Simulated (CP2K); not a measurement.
# A workflow on C2H7AlO (SMILES C[O][AlH][CH3])

Aim: a structure relaxation (singlet C2H7AlO, GFN2-xTB), then energy and gradient (triplet C2H7AlO, GFN2-xTB), then a structure relaxation (triplet C2H7AlO, GFN2-xTB), then energy and forces (singlet C2H7AlO, GFN2-xTB) of C2H7AlO. 

The results are computed with CP2K 2026.2.

1 further run of the same task is left out (set aside as unsound or not needed).

### Step 1. Starting point

C2H7AlO has 11 atoms, charge 0, and is taken as a singlet. As SMILES, `C[O][AlH][CH3]`. Geometry: a GFN2-xTB relaxation, a rough one for these elements and not checked as a minimum. This is one conformer, not always the lowest. The run starts from this shape.

Bond lengths: C1–O2 1.399 Å, O2–Al3 1.649 Å, Al3–C4 1.993 Å, C1–H5 1.092 Å, C1–H6 1.093 Å, C1–H7 1.093 Å, Al3–H8 1.533 Å, C4–H9 1.095 Å, C4–H10 1.092 Å, C4–H11 1.095 Å. Some angles: C1–O2–Al3 179.0°, O2–Al3–C4 123.8°, O2–C1–H5 110.0°, O2–C1–H6 110.0°, O2–C1–H7 110.0°, O2–Al3–H8 112.9°, C4–Al3–H8 123.3°, Al3–C4–H9 112.0°, Al3–C4–H10 112.2°, Al3–C4–H11 112.0°.

### Step 2. A geometry optimisation at GFN2-xTB (run 1)

Input file job.inp:

```
&GLOBAL
  PROJECT_NAME job
  RUN_TYPE GEO_OPT
  PRINT_LEVEL LOW
&END

&FORCE_EVAL
  METHOD QS
  &DFT
    &QS
      METHOD XTB
      EPS_DEFAULT 1.0E-10
      &XTB
        GFN_TYPE TBLITE
        &TBLITE
          METHOD GFN2
        &END
        CHECK_ATOMIC_CHARGES F
      &END
    &END
    &POISSON
      PERIODIC NONE
      POISSON_SOLVER ANALYTIC
    &END
    &SCF
      SCF_GUESS ATOMIC
      EPS_SCF 1.0E-07
      MAX_SCF 150
      ADDED_MOS 2
      &DIAGONALIZATION
        ALGORITHM STANDARD
      &END
      &MIXING
        METHOD DIRECT_P_MIXING
        ALPHA 0.4
      &END
      &SMEAR ON
        METHOD FERMI_DIRAC
        ELECTRONIC_TEMPERATURE [K] 300
      &END
    &END
    &PRINT
      &MOMENTS
        PERIODIC F
        REFERENCE COM
        MAX_MOMENT 1
      &END
      &MULLIKEN OFF
      &END
      &HIRSHFELD OFF
      &END
    &END
  &END
  &SUBSYS
    &CELL
      ABC 12.7 15.7 13.8
      PERIODIC NONE
    &END
    &COORD
      UNIT bohr
      C     -1.0033690     4.0718118     0.9980589
      O     -0.1384602     1.5745198     0.9695429
      Al     0.9043473    -1.3627382     0.9835647
      C      0.4966200    -3.7440577    -1.9046928
      H      0.2471384     5.2402861     2.1520579
      H     -2.9096491     4.1489882     1.7879644
      H     -1.0441115     4.8285148    -0.9224698
      H      2.2287619    -2.0768468     3.4585390
      H     -1.4937907    -4.0777266    -2.3601356
      H      1.3482629    -5.5846698    -1.5251791
      H      1.3642500    -3.0180627    -3.6372693
    &END
    &TOPOLOGY
      &CENTER_COORDINATES
      &END
    &END
  &END
&END

&MOTION
  &GEO_OPT
    OPTIMIZER BFGS
    MAX_ITER 100
    MAX_FORCE 4.5E-04
    RMS_FORCE 3.0E-04
  &END
  &PRINT
    &TRAJECTORY
      &EACH
        GEO_OPT 1
      &END
    &END
    &FORCES ON
      &EACH
        GEO_OPT 1
      &END
    &END
    &RESTART OFF
    &END
    &RESTART_HISTORY OFF
    &END
  &END
&END
```

Command:

```bash
$ OMP_NUM_THREADS=1 cp2k.psmp job.inp > job.out
```

The log of the run, shortened:

```text
CP2K| version string:                                       CP2K version 2026.2
[...]
 GLOBAL| Method name                                                        CP2K
[...]
 GLOBAL| Run type                                                        GEO_OPT
[...]
                             - Atoms:                                         11
[...]
                             - Spherical basis functions:                     28
[...]
 Number of electrons:                                                         24
[...]
  *** SCF run converged in    18 steps ***
[...]
 ENERGY| Total FORCE_EVAL ( QS ) energy [hartree]            -13.031867250973761
[...]
 OPT| Step number                                                              0
[...]
 OPT| Total energy [hartree]                                      -13.0318672510
[...]
 OPT| Step number                                                              1
[...]
 OPT| Total energy [hartree]                                      -13.0318674590
[...]
 ***                    GEOMETRY OPTIMIZATION COMPLETED                      ***
[...]
  *** SCF run converged in     1 steps ***
[...]
  Fermi energy:                                                -0.24304615048590
[...]
 TB_DIPOLE| Moment [Debye]         -0.47191367       0.46288066      -0.74167770
 TB_DIPOLE| Derivative [a.u.]       0.00000000       0.00000000       0.00000000
 ENERGY| Total FORCE_EVAL ( QS ) energy [hartree]            -13.031867459003228
[...]
```

Run time: 0.57 s. Hardware: 1 thread of Arm Neoverse N1, shared host; peak memory 0.14 GiB.

### Step 3. The triplet: energy and forces at GFN2-xTB (run 2)

Input file mol.inp:

```
&FORCE_EVAL
  METHOD Quickstep
  &DFT
    MULTIPLICITY 3
    UKS T
    ! Quickstep
    &QS
      METHOD XTB
      EPS_DEFAULT 1.0E-10
      &XTB
        GFN_TYPE TBLITE
        &TBLITE
          METHOD GFN2
        &END TBLITE
        CHECK_ATOMIC_CHARGES F
      &END XTB
    &END QS
    ! cluster boundary conditions
    &POISSON
      PERIODIC NONE
      POISSON_SOLVER ANALYTIC
    &END POISSON
    &SCF
      SCF_GUESS ATOMIC
      EPS_SCF 1.0E-07
      MAX_SCF 150
      ADDED_MOS 8
      &DIAGONALIZATION
        ALGORITHM STANDARD
      &END DIAGONALIZATION
      &MIXING
        METHOD DIRECT_P_MIXING
        ALPHA 0.4
      &END MIXING
    &END SCF
    &PRINT
      &MOMENTS
        PERIODIC F
        REFERENCE COM
        MAX_MOMENT 1
      &END MOMENTS
      &MO ON
        ENERGIES T
        OCCUPATION_NUMBERS T
        NDIGITS 6
        &EACH
          QS_SCF 0
        &END EACH
        ADD_LAST NUMERIC
      &END MO
      &HIRSHFELD OFF
      &END HIRSHFELD
    &END PRINT
  &END DFT
  ! structure
  &SUBSYS
    ! vacuum box
    &CELL
      ABC 12.7 15.7 13.8
      PERIODIC NONE
    &END CELL
    &COORD
      UNIT bohr
      C     11.3368809    19.0782800    14.1264492
      O     12.2021033    16.5811902    14.0987156
      Al    13.2446595    13.6439322    14.1117453
      C     12.8366847    11.2624483    11.2234066
      H     12.5870008    20.2467940    15.2806297
      H      9.4306083    19.1555755    14.9164568
      H     11.2961837    19.8352438    12.2060302
      H     14.5688511    12.9299805    16.5867725
      H     10.8459546    10.9282975    10.7683511
      H     13.6883956     9.4216869    11.6036686
      H     13.7049250    11.9885510     9.4909832
    &END COORD
    &TOPOLOGY
      &CENTER_COORDINATES
      &END CENTER_COORDINATES
    &END TOPOLOGY
  &END SUBSYS
  &PRINT
    &FORCES ON
    &END FORCES
  &END PRINT
&END FORCE_EVAL

&GLOBAL
  PROJECT mol
  RUN_TYPE ENERGY_FORCE
  PRINT_LEVEL MEDIUM
&END GLOBAL
```

Command:

```bash
$ OMP_NUM_THREADS=1 cp2k.psmp -i mol.inp > mol.out 2>&1
```

The log of the run, shortened:

```text
CP2K| version string:                                       CP2K version 2026.2
[...]
 GLOBAL| Method name                                                        CP2K
[...]
 GLOBAL| Run type                                                   ENERGY_FORCE
[...]
                             - Atoms:                                         11
[...]
                             - Spherical basis functions:                     28
[...]
 Number of electrons:                                                         13
[...]
  *** SCF run converged in    17 steps ***
[...]
  Fermi energy:                                                -0.24304616631884
[...]
 TB_DIPOLE| Moment [Debye]         -0.47191273       0.46287825      -0.74168110
 TB_DIPOLE| Derivative [a.u.]       0.00000000       0.00000000       0.00000000
[...]
 ENERGY| Total FORCE_EVAL ( QS ) energy [hartree]            -13.031867458855714
 FORCES| Atomic forces [hartree/bohr]
 FORCES|   Atom     x               y               z               |f|
 FORCES|      1  4.08640563E-05 -1.19750347E-05  5.10345734E-05   6.64665347E-05
 FORCES|      2  2.14317660E-05  1.05743228E-05  1.83975968E-05   3.01597159E-05
 FORCES|      3 -8.81031135E-06  4.99929137E-05 -3.12609260E-06   5.08594677E-05
 FORCES|      4  8.49791590E-06  3.28174343E-05  2.11920955E-05   3.99787879E-05
 FORCES|      5 -2.45458521E-05  1.30655480E-05  2.29351431E-06   2.79010323E-05
 FORCES|      6 -1.90824474E-05 -7.04995406E-06 -9.53564899E-06   2.24670927E-05
 FORCES|      7  1.33096994E-05 -1.29766218E-05  4.97603392E-07   1.85953871E-05
 FORCES|      8 -1.04915072E-05  2.52126866E-05 -3.44564554E-05   4.39658800E-05
 FORCES|      9 -4.30193941E-05 -3.59376132E-05 -3.87625165E-05   6.81521313E-05
 FORCES|     10  1.36920652E-05 -4.06064364E-05  2.27786879E-05   4.85306496E-05
 FORCES|     11  8.15400939E-06 -2.31172452E-05 -3.03133579E-05   3.89845426E-05
 FORCES| Sum    -1.54593677E-16  1.50053581E-16 -9.28686923E-18
 FORCES| Total atomic force                                       2.15642130E-16
[...]
```

Run time: 0.55 s. Hardware: 1 thread of Arm Neoverse N1, shared host; peak memory 0.14 GiB.

### Step 4. The triplet: a structure relaxation at GFN2-xTB (run 3)

Input file job.inp:

```
&GLOBAL
   PROJECT_NAME job
   RUN_TYPE GEO_OPT
   PRINT_LEVEL LOW
&END GLOBAL

&FORCE_EVAL
   METHOD Quickstep
   &DFT
      MULTIPLICITY 3
      SPIN_POLARIZED T
      &QS
         METHOD XTB
         EPS_DEFAULT 1.0E-10
         &XTB
            GFN_TYPE TBLITE
            &TBLITE
               METHOD GFN2
            &END TBLITE
            CHECK_ATOMIC_CHARGES F
         &END XTB
      &END QS
      &POISSON
         PERIODIC NONE
         POISSON_SOLVER ANALYTIC
      &END POISSON
      &SCF
         SCF_GUESS ATOMIC
         EPS_SCF 1.0E-07
         MAX_SCF 150
         ADDED_MOS 8
         &DIAGONALIZATION
            ALGORITHM STANDARD
         &END DIAGONALIZATION
         &MIXING
            METHOD DIRECT_P_MIXING
            ALPHA 0.4
         &END MIXING
      &END SCF
      &PRINT
         &MOMENTS
            PERIODIC F
            REFERENCE COM
            MAX_MOMENT 1
         &END MOMENTS
         &MULLIKEN OFF
         &END MULLIKEN
         &HIRSHFELD OFF
         &END HIRSHFELD
      &END PRINT
   &END DFT
   &SUBSYS
      &CELL
         ABC 12.7 15.7 13.8
         PERIODIC NONE
      &END CELL
      &COORD
         UNIT bohr
         C     11.3368809    19.0782800    14.1264492
         O     12.2021033    16.5811902    14.0987156
         Al    13.2446595    13.6439322    14.1117453
         C     12.8366847    11.2624483    11.2234066
         H     12.5870008    20.2467940    15.2806297
         H      9.4306083    19.1555755    14.9164568
         H     11.2961837    19.8352438    12.2060302
         H     14.5688511    12.9299805    16.5867725
         H     10.8459546    10.9282975    10.7683511
         H     13.6883956     9.4216869    11.6036686
         H     13.7049250    11.9885510     9.4909832
      &END COORD
      &TOPOLOGY
         &CENTER_COORDINATES
         &END CENTER_COORDINATES
      &END TOPOLOGY
   &END SUBSYS
&END FORCE_EVAL

&MOTION
   &GEO_OPT
      OPTIMIZER BFGS
      MAX_ITER 100
      MAX_FORCE 4.5E-04
      RMS_FORCE 3.0E-04
   &END GEO_OPT
   &PRINT
      &TRAJECTORY
         &EACH
            GEO_OPT 1
         &END EACH
      &END TRAJECTORY
      &FORCES ON
         &EACH
            GEO_OPT 1
         &END EACH
      &END FORCES
      &RESTART OFF
      &END RESTART
      &RESTART_HISTORY OFF
      &END RESTART_HISTORY
   &END PRINT
&END MOTION
```

Command:

```bash
$ OMP_NUM_THREADS=1 cp2k.psmp -i job.inp > job.out 2>&1
```

The log of the run, shortened:

```text
CP2K| version string:                                       CP2K version 2026.2
[...]
 GLOBAL| Method name                                                        CP2K
[...]
 GLOBAL| Run type                                                        GEO_OPT
[...]
                             - Atoms:                                         11
[...]
                             - Spherical basis functions:                     28
[...]
 Number of electrons:                                                         13
[...]
  *** SCF run converged in    17 steps ***
[...]
 ENERGY| Total FORCE_EVAL ( QS ) energy [hartree]            -13.031867458855714
[...]
 OPT| Step number                                                              0
[...]
 OPT| Total energy [hartree]                                      -13.0318674589
[...]
 OPT| Step number                                                              1
[...]
 OPT| Total energy [hartree]                                      -13.0318675457
[...]
 ***                    GEOMETRY OPTIMIZATION COMPLETED                      ***
[...]
  *** SCF run converged in     3 steps ***
[...]
  Fermi energy:                                                -0.24095482035370
[...]
 TB_DIPOLE| Moment [Debye]         -0.47198912       0.46294814      -0.74164504
 TB_DIPOLE| Derivative [a.u.]       0.00000000       0.00000000       0.00000000
 ENERGY| Total FORCE_EVAL ( QS ) energy [hartree]            -13.031867545744307
[...]
```

It took 0.61 s on 1 thread of Arm Neoverse N1, shared host; peak memory 0.14 GiB.

### Step 5. Energy and forces at GFN2-xTB (run 4)

Input file calc.inp:

```
&global
    project_name calc
    run_type ENERGY_FORCE
    print_level MEDIUM
&end global

&force_eval
    method Quickstep
    &dft
        # Quickstep
        &qs
            method XTB
            eps_default 1.0E-10
            &xtb
                gfn_type TBLITE
                &tblite
                    method GFN2
                &end tblite
                check_atomic_charges F
            &end xtb
        &end qs
        # cluster boundary conditions
        &poisson
            periodic NONE
            poisson_solver ANALYTIC
        &end poisson
        &scf
            scf_guess ATOMIC
            eps_scf 1.0E-07
            max_scf 150
            added_mos 2
            &diagonalization
                algorithm STANDARD
            &end diagonalization
            &mixing
                method DIRECT_P_MIXING
                alpha 0.4
            &end mixing
            &smear ON
                method FERMI_DIRAC
                electronic_temperature [K] 300
            &end smear
        &end scf
        &print
            &moments
                periodic F
                reference COM
                max_moment 1
            &end moments
            &mo ON
                energies T
                occupation_numbers T
                ndigits 6
                &each
                    qs_scf 0
                &end each
                add_last NUMERIC
            &end mo
            &hirshfeld OFF
            &end hirshfeld
        &end print
    &end dft
    # structure
    &subsys
        &cell
            abc 12.7 15.7 13.8
            periodic NONE
        &end cell
        &coord
            UNIT bohr
            C     11.3369829    19.0784728    14.1269462
            O     12.2023225    16.5814888    14.0991351
            Al    13.2446652    13.6442214    14.1118303
            C     12.8366526    11.2625390    11.2236504
            H     12.5869423    20.2471663    15.2810265
            H      9.4305252    19.1556038    14.9165702
            H     11.2963576    19.8351663    12.2063968
            H     14.5688360    12.9303149    16.5867725
            H     10.8459357    10.9281199    10.7682887
            H     13.6884126     9.4217304    11.6040674
            H     13.7049553    11.9883658     9.4910852
        &end coord
        &topology
            &center_coordinates
            &end center_coordinates
        &end topology
    &end subsys
    &print
        &forces ON
        &end forces
    &end print
&end force_eval
```

Command:

```bash
$ OMP_NUM_THREADS=1 cp2k.psmp -i calc.inp > calc.out 2>&1
```

The log of the run, shortened:

```text
CP2K| version string:                                       CP2K version 2026.2
[...]
 GLOBAL| Method name                                                        CP2K
[...]
 GLOBAL| Run type                                                   ENERGY_FORCE
[...]
                             - Atoms:                                         11
[...]
                             - Spherical basis functions:                     28
[...]
 Number of electrons:                                                         24
[...]
  *** SCF run converged in    18 steps ***
[...]
  Fermi energy:                                                -0.24304226214028
[...]
 TB_DIPOLE| Moment [Debye]         -0.47199064       0.46295010      -0.74164488
 TB_DIPOLE| Derivative [a.u.]       0.00000000       0.00000000       0.00000000
[...]
 ENERGY| Total FORCE_EVAL ( QS ) energy [hartree]            -13.031867545815848
 FORCES| Atomic forces [hartree/bohr]
 FORCES|   Atom     x               y               z               |f|
 FORCES|      1  1.55739739E-05 -9.06552960E-06  2.80507160E-06   1.82373495E-05
 FORCES|      2  2.39144708E-05  2.52271847E-06  3.16722419E-05   3.97667817E-05
 FORCES|      3 -8.40642589E-06  3.09831816E-05 -9.69884665E-06   3.35364454E-05
 FORCES|      4 -4.35389674E-06  3.44619082E-06 -5.98590375E-06   8.16478363E-06
 FORCES|      5 -2.18907974E-05  1.51453988E-05  1.61040196E-05   3.11115664E-05
 FORCES|      6 -7.72385863E-06 -2.64496014E-06  1.55719571E-06   8.31135758E-06
 FORCES|      7  1.32740357E-05  3.59080361E-06  5.72076291E-06   1.48936571E-05
 FORCES|      8 -4.16909680E-06  2.06735930E-05 -2.59884920E-05   3.34690982E-05
 FORCES|      9 -1.85845141E-05 -2.65656182E-05 -2.33309929E-05   3.99431028E-05
 FORCES|     10  5.09245891E-06 -1.57712613E-05  2.40357578E-05   2.91956072E-05
 FORCES|     11  7.27365030E-06 -2.23145171E-05 -1.68908142E-05   2.89161420E-05
 FORCES| Sum     3.49333328E-17 -1.69067776E-17 -2.53500020E-17
 FORCES| Total atomic force                                       4.63551451E-17
[...]
```

It took 0.5 s on 1 thread of Arm Neoverse N1, shared host; peak memory 0.14 GiB.

### Step 6. What came out

| quantity | value |
| --- | --- |
| run 1, GFN2-xTB: total energy at the end | -13.03187 Eh |
| run 1, GFN2-xTB: dipole moment (from atomic charges alone) | 0.99 D |
| run 4, GFN2-xTB: HOMO energy | -10.21 eV |
| run 4, GFN2-xTB: LUMO energy | -5.72 eV |
| run 4, GFN2-xTB: HOMO–LUMO gap | 4.49 eV |
| run 4, GFN2-xTB: largest force on an atom | 0.002 eV/Å |
| triplet, run 2 | no result (the spin typed was ignored) |
| triplet, run 3 | no result (the spin typed was ignored) |

What this shows: The dipole (run 1, GFN2-xTB) comes from point charges on the atoms alone, without atomic dipoles, so it is partial. The optimisation (run 1, GFN2-xTB) took 1 steps and changed the energy by -0.000 eV. The dipole (run 4, GFN2-xTB) comes from point charges on the atoms alone, without atomic dipoles, so it is partial. 2 of the 4 runs ended normally but are set aside, since settings or state are in doubt.
